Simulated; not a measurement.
# BaCo2P2 (I4/mmm): equation of state

Aim: the bulk modulus of BaCo2P2 (I4/mmm) from energies at several volumes around the relaxed one, with shape and atoms relaxed at each.

Program: an electronic-structure code. Level of theory: DFT PBE, scalar-relativistic, plane waves, PAW. These are calculated values, not measurements.

Spin polarisation is switched off on purpose.

## Step 1: The system as given

The structure is tetragonal, space group I4/mmm (No. 139). Conventional cell: a = 3.753 Å, b = 3.753 Å, c = 12.621 Å, α = 90.00°, β = 90.00°, γ = 90.00°. Around Ba (site symmetry 4/mmm) lie 8 P at 3.31 Å and 8 Co at 3.67 Å and 4 Ba at 3.75 Å. Co (site symmetry -4m2) is surrounded by 4 P at 2.22 Å. Around P (site symmetry 4mm) lie 4 Co at 2.22 Å.

Coordinates:

```
Ba Co P
1.0
    -1.87632    1.87632    6.31025
     1.87632   -1.87632    6.31025
     1.87632    1.87632   -6.31025
Ba Co P
1 2 2
Direct
  0.00000 0.00000 0.00000
  0.75000 0.25000 0.50000
  0.25000 0.75000 0.50000
  0.65656 0.65656 0.00000
  0.34344 0.34344 0.00000
```

This cell comes from an earlier session at PBE: 17.772 Å³/atom at 0.00 GPa, on a 14×14×14 mesh.

Volume factors to run: 0.980, 1.020, 0.960, 1.040.

## Step 2: At 0.980 of the relaxed volume

Contents of input.yaml:

```yaml
crystal:
  lattice:
    - [-1.863721984, 1.863721984, 6.2679007136]
    - [1.863721984, -1.863721984, 6.2679007136]
    - [1.863721984, 1.863721984, -6.2679007136]
  atoms:
    - { symbol: Ba, position: [0.0, 0.0, 0.0] }
    - { symbol: Co, position: [0.75, 0.25, 0.5] }
    - { symbol: Co, position: [0.25, 0.75, 0.5] }
    - { symbol: P, position: [0.6565579881, 0.6565579881, 0.0] }
    - { symbol: P, position: [0.3434420119, 0.3434420119, 0.0] }
basis:
  ecutwfc: 420
  ecutrho_ratio: 4
kpoints:
  mp_grid: { grid: [14, 14, 14] }
hamiltonian:
  xc: pbe
scf:
  occupations: { method: gaussian, width: 0.05 }
output:
  forces: true
  stress: true
  eigenvalues: true
relax:
  f_tol: 0.01
  max_steps: 40
  cell: { stress_tol: 0.1, fix: [volume] }
```

Launch:

```sh
$ dft run input.yaml --threads 1 --pin off --max-ram 2560MiB --backend cpu --events-out ev --progress --plain --runs-dir out
```

The runs that follow: Volume × 1.020; Scaling the volume by 0.960; Volume × 1.040.

Q: Predict the outcome of this session. Wanted: V0; B0; B0′; scatter of the fit.

The runs gave:

| quantity | value |
| --- | --- |
| V0 | 17.764 Å³/atom |
| B0 | 85 GPa |
| B0′ | 5.3 |
| scatter of the fit | 0.002 meV/atom |

A third-order Birch–Murnaghan fit puts the minimum at 17.76 Å³/atom with a bulk modulus of 85 GPa. One per cent of compression takes about 0.85 GPa. These are values at 0 K without zero-point motion. Spin polarisation wasn't allowed in this run.

Time and hardware: 5 of the runs behind this (inputs of 5 atoms) took 3.1 to 4.8 min of wall time each (median 3.7 min), on one thread of Intel Xeon Platinum 8259CL (Skylake/Cascade Lake). The hosts were shared, so the times are rough. The program was a development build.
